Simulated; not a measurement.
# YSb: response at fixed volumes, part 4 of 4

Aim: for YSb, find the volume at zero pressure and compute its response at set volumes.

DFT PBE+D3(BJ), scalar-relativistic, plane waves, PAW. The steps go on from the part before. The cell was made up by rule, so the compound may not exist in this form.

## (10) Elastic constants at 0.950 V0

input.yaml reads:

```yaml
crystal:
  lattice:
    - [0.0, 3.0122, 3.0122]
    - [3.0122, 0.0, 3.0122]
    - [3.0122, 3.0122, 0.0]
  atoms:
    - { symbol: "Y", position: [0.0, 0.0, 0.0] }
    - { symbol: Sb, position: [0.5, 0.5, 0.5] }
basis:
  ecutwfc: 420
kpoints:
  mp_grid: { grid: [12, 12, 12] }
hamiltonian:
  xc: pbe
  dispersion: d3bj
scf:
  occupations: { method: fermi_dirac, width: 0.15 }
output:
  forces: true
  stress: true
  eigenvalues: true
elastic:
  mode: relaxed_ion
  amplitude: 0.005
```

Started as:

```sh
> dft run input.yaml --threads 1 --pin off --max-ram 2560MiB --backend cpu --events-out ev --progress --plain --runs-dir out
```

Standard output:

```text
Warning: RAYON_NUM_THREADS=1 ignored (pool sized by the plan → 1); use --threads N
band count auto-derived: 19 (N_el = 26.0; filled up to band 13; 17 by the electrons, moments and atoms)
Engine: dft, x86_64-unknown-linux-gnu
Pseudopotentials: kind: paw
Pseudopotential: Y, paw, valence charge 11, recommended cutoff 420 eV (normal), Y.paw
Pseudopotential: Sb, paw, valence charge 15, recommended cutoff 420 eV (normal), Sb.paw
Functional definition: PBE
  parameter kappa = 0.804
  parameter beta = 0.06672455060314922
  exchange = pbe_x(kappa = kappa, mu = beta*pi^2/3)
  correlation = pbe_c(beta = beta)
Crystal: 2 atoms, lattice volume = 54.661 Å³
Basis set: ecut = 420 eV, 1067 PW (Γ), exchange–correlation on 60×60×60 points (8 copies of the dense FFT grid, shifted against one another)
Bands: 19, of which v1, the nominal top of the filled ones, is band 13 counted from 1 (12 counted from 0)
Symmetry: 48 space group operations
Space group: Fm-3m (ITA 225), of the structure as read, at distance tolerance 3.8e-5 Å
k-points: 72 of 1728
Non-local potential: Y, projectors of the file, l = 0: 3, l = 1: 2, l = 2: 2, l = 3: 1
Non-local potential: Sb, projectors of the file, l = 0: 2, l = 1: 2, l = 2: 2, l = 3: 2
PAW form: soft (Blöchl's): semilocal exchange-correlation on the pseudo side does not see the compensation charge
PAW one-centre angular grid: Y, 590 points (default); XC on 64 Gauss nodes
PAW one-centre angular grid: Sb, 590 points (default); XC on 64 Gauss nodes
Initial density: superposition of atomic densities (neutral atoms: chi_scale 0, normalization atom), corrected by the library's trained network
Initial wavefunctions: pseudopotential atomic-orbital guess
Functional: x = pbe(κ = 0.804, μ = 0.2195149727645171), c = pbe(β = 0.06672455060314922)
SCF iter   1: F=—  HF=-10336.367576 eV  |F-HF|=—  |Δ(HF+E_count)|=         —  Δρ=9.37e-4  dr2=5.13e-4  ethr=1.77e-3  ⟨swp⟩=5.7  Hψ=6817  notcnv=0
preconditioner: auto → Kerker (q_TF=auto, 2.410 Å⁻¹)  [metal: Δε(μ)=0.108 eV  Ē_g=7.668 eV  σ=0.150 eV  W_gap=0.18  n_scr=14 (ndim 8)  ℏωp=14.2 eV  f_vac=0.000  D(μ)=0.33/eV (n_scr^D=0)]
SCF iter   2: F=—  HF=-10336.366541 eV  |F-HF|=—  |Δ(HF+E_count)|=   1.04e-3  Δρ=5.09e-4  dr2=1.66e-4  ethr=1.97e-6  ⟨swp⟩=2.1  Hψ=2883  notcnv=0
SCF iter   3: F=—  HF=-10336.366557 eV  |F-HF|=—  |Δ(HF+E_count)|=   1.66e-5  Δρ=2.79e-4  dr2=5.73e-5  ethr=6.38e-7  ⟨swp⟩=2.2  Hψ=2241  notcnv=0
SCF iter   4: F=—  HF=-10336.366568 eV  |F-HF|=—  |Δ(HF+E_count)|=   1.06e-5  Δρ=8.27e-5  dr2=3.07e-6  ethr=2.20e-7  ⟨swp⟩=2.7  Hψ=2238  notcnv=0
SCF iter   5: F=—  HF=-10336.366569 eV  |F-HF|=—  |Δ(HF+E_count)|=   7.13e-7  Δρ=1.40e-5  dr2=1.13e-7  ethr=1.18e-8  ⟨swp⟩=2.0  Hψ=2016  notcnv=0
SCF iter   6: F=—  HF=-10336.366568 eV  |F-HF|=—  |Δ(HF+E_count)|=   2.88e-7  Δρ=4.07e-6  dr2=7.17e-9  ethr=4.36e-10  ⟨swp⟩=2.0  Hψ=1654  notcnv=0
SCF iter   7: F=—  HF=-10336.366568 eV  |F-HF|=—  |Δ(HF+E_count)|=   7.29e-9  Δρ=1.07e-6  dr2=4.23e-10  ethr=2.76e-11  ⟨swp⟩=2.0  Hψ=1616  notcnv=0
SCF iter   8: F=—  HF=-10336.366568 eV  |F-HF|=—  |Δ(HF+E_count)|=  3.09e-10  Δρ=2.10e-7  dr2=9.66e-12  ethr=1.63e-12  ⟨swp⟩=3.0  Hψ=2332  notcnv=0
SCF iter   9: F=—  HF=-10336.366568 eV  |F-HF|=—  |Δ(HF+E_count)|=  1.82e-12  Δρ=2.71e-8  dr2=2.25e-13  ethr=3.71e-14 (applied; sched 1.00e-12)  ⟨swp⟩=2.0  Hψ=2231  notcnv=0
SCF iter  10: F=-10336.366568 eV  HF=-10336.366568 eV  |F-HF|=0.00e0  |Δ(HF+E_count)|=    0.00e0  Δρ=2.83e-9  dr2=3.04e-15  ethr=1.00e-12  ⟨swp⟩=4.1  Hψ=4003  notcnv=0
SCF 1 converged in 10 iterations: F = -10336.366568 eV  dr2 = 3.04e-15
Crystal: 2 atoms, lattice volume = 54.115 Å³
Basis set: ecut = 420 eV, 1065 PW (Γ), exchange–correlation on 60×60×60 points (8 copies of the dense FFT grid, shifted against one another)
Symmetry: 16 space group operations
k-points: 163 of 1728
Initial density: handed on by an earlier stage of this run
Initial wavefunctions: those handed on with the density
[... 2 lines left out ...]
preconditioner: auto → Kerker (q_TF=auto, 2.415 Å⁻¹)  [metal: Δε(μ)=0.071 eV  Ē_g=7.705 eV  σ=0.150 eV  W_gap=0.12  n_scr=14 (ndim 8)  ℏωp=14.3 eV  f_vac=0.000  D(μ)=0.33/eV (n_scr^D=0)]
[... 9 lines left out ...]
SCF 2 converged in 10 iterations: F = -10336.350917 eV  dr2 = 1.78e-14
Crystal: 2 atoms, lattice volume = 55.208 Å³
[... 2 lines left out ...]
preconditioner: auto → Kerker (q_TF=auto, 2.407 Å⁻¹)  [metal: Δε(μ)=0.091 eV  Ē_g=7.608 eV  σ=0.150 eV  W_gap=0.15  n_scr=14 (ndim 8)  ℏωp=14.1 eV  f_vac=0.000  D(μ)=0.33/eV (n_scr^D=0)]
[... 6 lines left out ...]
SCF 3 converged in 7 iterations: F = -10336.375314 eV  dr2 = 7.32e-14
Crystal: 2 atoms, lattice volume = 54.935 Å³
[... 1 line left out ...]
preconditioner: auto → Kerker (q_TF=auto, 2.408 Å⁻¹)  [metal: Δε(μ)=0.102 eV  Ē_g=7.634 eV  σ=0.150 eV  W_gap=0.17  n_scr=14 (ndim 8)  ℏωp=14.2 eV  f_vac=0.000  D(μ)=0.33/eV (n_scr^D=0)]
[... 3 lines left out ...]
SCF 4 converged in 4 iterations: F = -10336.371759 eV  dr2 = 9.02e-15
Crystal: 2 atoms, lattice volume = 54.388 Å³
[... 1 line left out ...]
preconditioner: auto → Kerker (q_TF=auto, 2.413 Å⁻¹)  [metal: Δε(μ)=0.091 eV  Ē_g=7.687 eV  σ=0.150 eV  W_gap=0.15  n_scr=14 (ndim 8)  ℏωp=14.2 eV  f_vac=0.000  D(μ)=0.33/eV (n_scr^D=0)]
[... 2 lines left out ...]
SCF 5 converged in 3 iterations: F = -10336.359657 eV  dr2 = 3.65e-14
Crystal: 2 atoms, lattice volume = 54.660 Å³
Symmetry: 8 space group operations
k-points: 280 of 1728
[... 2 lines left out ...]
preconditioner: auto → Kerker (q_TF=auto, 2.411 Å⁻¹)  [metal: Δε(μ)=0.057 eV  Ē_g=7.660 eV  σ=0.150 eV  W_gap=0.09  n_scr=14 (ndim 8)  ℏωp=14.2 eV  f_vac=0.000  D(μ)=0.33/eV (n_scr^D=0)]
[... 7 lines left out ...]
SCF 6 converged in 8 iterations: F = -10336.366175 eV  dr2 = 9.42e-14
[... 2 lines left out ...]
preconditioner: auto → Kerker (q_TF=auto, 2.411 Å⁻¹)  [metal: Δε(μ)=0.058 eV  Ē_g=7.660 eV  σ=0.150 eV  W_gap=0.10  n_scr=14 (ndim 8)  ℏωp=14.2 eV  f_vac=0.000  D(μ)=0.33/eV (n_scr^D=0)]
[... 4 lines left out ...]
SCF iter   6: F=—  HF=-10336.366175 eV  |F-HF|=—  |Δ(HF+E_count)|=  1.82e-12  Δρ=1.46e-8  dr2=1.44e-13  ethr=4.83e-15 (applied; sched 1.00e-12)  ⟨swp⟩=2.4  Hψ=7182  notcnv=0
SCF iter   7: F=-10336.366175 eV  HF=-10336.366175 eV  |F-HF|=1.82e-12  |Δ(HF+E_count)|=  1.82e-12  Δρ=3.31e-9  dr2=6.11e-15  ethr=1.00e-12  ⟨swp⟩=4.0  Hψ=14862  notcnv=0
SCF 7 converged in 7 iterations: F = -10336.366175 eV  dr2 = 6.11e-15
SCF iter   1: F=—  HF=-10336.366473 eV  |F-HF|=—  |Δ(HF+E_count)|=         —  Δρ=1.27e-6  dr2=2.60e-11  ethr=1.00e-12  ⟨swp⟩=9.8  Hψ=37007  notcnv=0
preconditioner: auto → Kerker (q_TF=auto, 2.410 Å⁻¹)  [metal: Δε(μ)=0.082 eV  Ē_g=7.660 eV  σ=0.150 eV  W_gap=0.13  n_scr=14 (ndim 8)  ℏωp=14.2 eV  f_vac=0.000  D(μ)=0.33/eV (n_scr^D=0)]
SCF iter   2: F=—  HF=-10336.366473 eV  |F-HF|=—  |Δ(HF+E_count)|=   5.32e-9  Δρ=6.47e-7  dr2=7.23e-12  ethr=9.99e-14 (applied; sched 1.00e-12)  ⟨swp⟩=1.2  Hψ=7652  notcnv=0
SCF iter   3: F=—  HF=-10336.366473 eV  |F-HF|=—  |Δ(HF+E_count)|=   1.84e-9  Δρ=1.29e-8  dr2=1.59e-13  ethr=2.78e-14 (applied; sched 1.00e-12)  ⟨swp⟩=2.0  Hψ=6418  notcnv=0
SCF iter   4: F=-10336.366473 eV  HF=-10336.366473 eV  |F-HF|=0.00e0  |Δ(HF+E_count)|=  1.82e-12  Δρ=5.43e-9  dr2=2.78e-14  ethr=1.00e-12  ⟨swp⟩=4.0  Hψ=15042  notcnv=0
SCF 8 converged in 4 iterations: F = -10336.366473 eV  dr2 = 2.78e-14
SCF iter   1: F=—  HF=-10336.366473 eV  |F-HF|=—  |Δ(HF+E_count)|=         —  Δρ=1.27e-6  dr2=2.60e-11  ethr=1.00e-12  ⟨swp⟩=9.4  Hψ=38289  notcnv=0
SCF iter   2: F=—  HF=-10336.366473 eV  |F-HF|=—  |Δ(HF+E_count)|=   5.32e-9  Δρ=6.47e-7  dr2=7.28e-12  ethr=1.00e-13 (applied; sched 1.00e-12)  ⟨swp⟩=1.1  Hψ=7679  notcnv=0
SCF iter   3: F=—  HF=-10336.366473 eV  |F-HF|=—  |Δ(HF+E_count)|=   1.84e-9  Δρ=1.33e-8  dr2=1.64e-13  ethr=2.80e-14 (applied; sched 1.00e-12)  ⟨swp⟩=2.0  Hψ=6429  notcnv=0
SCF iter   4: F=-10336.366473 eV  HF=-10336.366473 eV  |F-HF|=3.64e-12  |Δ(HF+E_count)|=  3.64e-12  Δρ=5.55e-9  dr2=2.78e-14  ethr=1.00e-12  ⟨swp⟩=4.0  Hψ=15144  notcnv=0
SCF 9 converged in 4 iterations: F = -10336.366473 eV  dr2 = 2.78e-14
SCF converged after 10 iterations
Free energy (F): -10336.366568 eV
Harris-Foulkes:  -10336.366568 eV  (|F-HF|=0.00e0)
Internal energy: -10336.340660 eV  (E = F + TS)
E sigma→0 (E₀):  -10336.353614 eV
Entropy (-TS):   -0.025909 eV (-12.954 meV/atom)
Fermi energy:    11.096831 eV
--- Per-component energies (eV) ---
  E_band       = -243.105513
  E_kinetic    = 516.652369
  E_local      = -2122.713485  (includes V_loc(G=0)·N_el)
  E_nonlocal   = 413.371252
  E_hartree    = 899.610964
  E_xc         = -314.089236
  E_vxc        = -298.563880  (∫ρ·V_xc dr)
  E_paw        = -7402.591318  (= ΣΔE_a)
  E_vpaw       = -551.073696  (= ΣTr[D̂ρ^β])
  E_aug_tail   = 0.000001  (compensation charges beyond the density's cutoff)
  E_ewald      = -2325.653806
  E_disp       = -0.927401  (pairwise vdW)
  E_smearing   = -0.025909  (= −TS)
  E_closure    = 0.000000  (closes the sum)
  Σ components = -10336.366568   (vs F -10336.366568, Δ=0.00e0)
--- Forces (eV/Å), atoms counted from 1 ---
  atom   1  Y     -0.00000000     0.00000000     0.00000000
  atom   2  Sb     0.00000000     0.00000000    -0.00000000
  max |Σ_I F_I| component: 3.50e-29 eV/Å
--- Stress (GPa, compression-positive) ---
        3.537135       0.000000       0.000000
       -0.000000       3.537135      -0.000000
       -0.000000       0.000000       3.537135
  P = ⅓ Tr σ = 3.5371 GPa (35.371 kbar)
--- Band table (eV; the first three rows and the last of 72) ---
  k-point 0: bands = ["-31.4698", "-16.9560", "-16.9560", "-16.9155", "-16.9155", "-16.9155", "-11.4658", "-11.4658", "-11.4658", "0.9377", "11.9767", "11.9767", "11.9767", "12.1920", "12.1920", "12.1920", "12.8990", "12.8990", "15.7574"]
  k-point 1: bands = ["-31.4693", "-16.9567", "-16.9567", "-16.9155", "-16.9153", "-16.9153", "-11.4758", "-11.4648", "-11.4648", "1.0210", "11.0651", "11.3494", "11.3494", "12.3657", "12.3657", "12.6508", "13.5624", "13.5624", "16.2395"]
  k-point 2: bands = ["-31.4678", "-16.9586", "-16.9586", "-16.9153", "-16.9145", "-16.9145", "-11.5029", "-11.4622", "-11.4622", "1.2618", "9.8681", "10.6059", "10.6059", "12.6249", "12.6249", "12.8719", "14.6607", "14.6607", "17.2313"]
  k-point 71: bands = ["-31.4601", "-16.9611", "-16.9519", "-16.9131", "-16.9131", "-16.9075", "-11.5470", "-11.5470", "-11.5012", "2.4789", "8.5719", "8.5719", "8.7589", "13.5791", "13.5791", "14.1802", "14.9687", "15.5362", "19.4065"]
--- Elastic constants: 2 strain directions × 4 members + reference (group order 48) ---
  dense FFT box of the reference and of every strained cell: 30×30×30
  strains applied: 11, 23; error gains: componentwise 1.00 (the most a stress slope's error grows in a printed constant), spectral 1.73 (1 for all six strains in a standard setting)
  pairwise dispersion correction: d3bj (s6 = 1.0, s8 = 0.7875, a1 = 0.4289, a2_bohr = 4.4407), with the weights of each atom's references fixed at the reference crystal's, and the forces and stress that the weights' published response gives there kept as a pressure on the atom's counted neighbours (hamiltonian.dispersion)
  C = ∂σ_k/∂η_j (tension-positive GPa; Voigt order 11 22 33 23 13 12):
       202.329     17.049     17.049      0.000      0.000     -0.000
        17.049    202.329     17.049      0.000      0.000      0.000
        17.049     17.049    202.329     -0.000      0.000     -0.000
         0.000     -0.000     -0.000     21.524      0.000     -0.000
        -0.000     -0.000      0.000     -0.000     21.524      0.000
        -0.000      0.000     -0.000      0.000     -0.000     21.524
  reference stress σ⁰ (GPa):     -3.537     -3.537     -3.537     -0.000      0.000     -0.000
  C* (energy form; C + prestress term) asymmetry max|C*_kj − C*_jk| = 7.105e-15 GPa — a small one proves nothing (zero by symmetry where the batch's group is 432, −43m or m−3m); a large one is finite-difference/SCF noise where every solve meets its electron count
  moduli (Voigt/Reuss/Hill, GPa): K = 78.81/78.81/78.81   G = 49.97/31.06/40.52   E = 103.77   ν = 0.281
  mechanically stable: yes (min eigenvalue of sym C = 21.52 GPa)
  strain η (Voigt 11):  stress-route row diagonal C_11 = 202.33 GPa, energy-path curvature d²(F+E_count+ΔE)/dδ²/Ω₀ = 202.33 GPa
    cells at ±δ against ±2δ: C11 202.42 and 202.68 GPa, apart by 0.13 % of the column's largest entry
         δ    σ_11 (GPa)             F (eV)   n_scf  n_hpsi   n_pw
    -1.000e-2      -5.6787      -10336.3509169      10   63959   1070   relax 0 steps, max|allowed force component| 8.87e-29 eV/Å
    -5.000e-3      -4.5778      -10336.3596574       3   41537   1073   relax 0 steps, max|allowed force component| 3.45e-30 eV/Å
     5.000e-3      -2.5536      -10336.3717586       4   41686   1098   relax 0 steps, max|allowed force component| 6.39e-29 eV/Å
     1.000e-2      -1.6251      -10336.3753143       7   52183   1098   relax 0 steps, max|allowed force component| 3.55e-30 eV/Å
  strain η (Voigt 23):  stress-route row diagonal C_44 = 21.52 GPa, energy-path curvature d²(F+E_count+ΔE)/dδ²/Ω₀ = 23.29 GPa
    cells at ±δ against ±2δ: C44 21.52 and 21.52 GPa, apart by 0.02 % of the column's largest entry
         δ    σ_23 (GPa)             F (eV)   n_scf  n_hpsi   n_pw
    -1.000e-2      -0.2152      -10336.3661745       8   99987   1080   relax 0 steps, max|allowed force component| 8.01e-29 eV/Å
    -5.000e-3      -0.1076      -10336.3664725       4   72015   1082   relax 0 steps, max|allowed force component| 2.30e-28 eV/Å
     5.000e-3       0.1076      -10336.3664725       4   70593   1082   relax 0 steps, max|allowed force component| 6.31e-29 eV/Å
     1.000e-2       0.2152      -10336.3661745       7   84715   1080   relax 0 steps, max|allowed force component| 1.54e-28 eV/Å
```

Run time: 3.3 min. Hardware: 1 thread of Intel Xeon at 2.50GHz (Skylake/Cascade Lake), shared host; peak memory 0.57 GiB.

The cell stands under 3.5 GPa, so these are stress–strain coefficients at that pressure.

Derived from the tensor and the density, 6.400 g/cm³, with v_l = √((B+4G/3)/ρ), v_t = √(G/ρ), v_m = [(2/v_t³+1/v_l³)/3]^(−1/3) and Θ = (ħ/k_B)·v_m·(6π²n/V)^(1/3):

| quantity | value |
| --- | --- |
| bulk modulus B | 78.8 GPa |
| shear modulus G | 40.5 GPa |
| B/G | 1.95 |
| universal anisotropy index | 3.04 |
| sound speeds v_l, v_t | 4556, 2516 m/s |
| Debye temperature Θ | 277 K |

Young's modulus by Cartesian direction:

```
direction  E (GPa)
(1, 0, 0)      200
(0, 1, 0)      200
(0, 0, 1)      200
(1, 1, 0)       72
(1, 0, 1)       72
(0, 1, 1)       72
(1, 1, 1)       59
```

## (11) The volumes side by side

Pressures: 3.5, -0.1 GPa. Modes by rank, without the LO field; the k mesh follows the cell.

|  | 0.950 V0 | 1.000 V0 |
| --- | --- | --- |
| volume (Å³/atom) | 27.33 | 28.77 |
| gap on the mesh (eV) | 0.00 | 0.00 |
| mode 1 (cm⁻¹) | 188 | 171 |
| C11 (GPa) | 202 | 164 |
| C12 (GPa) | 17 | 15 |
| C44 (GPa) | 22 | 22 |
| B, Voigt (GPa) | 79 | 65 |

## (12) Results

What follows sums up all 4 parts.

| quantity | value |
| --- | --- |
| reference volume V0, last point of the coarse search | 28.77 Å³/atom at 0.0 GPa |
| pressure, gap at 1.000 V0 | -0.1 GPa, none (metal) |
| optical modes at Γ at 1.000 V0 | 171 cm⁻¹ |
| C11, C12, C44 (relaxed-ion at 1.000 V0) | 164, 15, 22 GPa |
| B, G, E (Hill) (relaxed-ion at 1.000 V0) | 65, 37, 94 GPa |
| Poisson ratio (relaxed-ion at 1.000 V0) | 0.26 |
| Debye temperature at 1.000 V0 | 267 K |
| pressure, gap at 0.950 V0 | 3.5 GPa, none (metal) |
| optical modes at Γ at 0.950 V0 | 188 cm⁻¹ |
| C11, C12, C44 (relaxed-ion at 0.950 V0) | 202, 17, 22 GPa |
| B, G, E (Hill) (relaxed-ion at 0.950 V0) | 79, 41, 104 GPa |
| Poisson ratio (relaxed-ion at 0.950 V0) | 0.28 |
| Debye temperature at 0.950 V0 | 277 K |

No zone-centre mode at 1.000 V0 is imaginary. That tests stability at Γ alone. The tensor at 1.000 V0 is positive definite (least eigenvalue 22 GPa), so the crystal resists every homogeneous strain. By Pugh's rule of thumb B/G = 1.73 (at 1.75) points to a borderline solid; Young's modulus ranges from about 60 to 162 GPa with direction. All optical modes at Γ at 0.950 V0 are real. The tensor at 0.950 V0 is positive definite (least eigenvalue 22 GPa), so the crystal resists every homogeneous strain. B/G = 1.95 lies over 1.75, which by Pugh's rule of thumb suggests ductile behaviour; Young's modulus ranges from about 59 to 200 GPa with direction. From the smallest to the largest volume the highest mode goes from 188 to 171 cm⁻¹ and the lowest from 188 to 171 cm⁻¹. The runs treat Sb without spin-orbit coupling. In a metal such response values depend on mesh and smearing, which were not converged here.
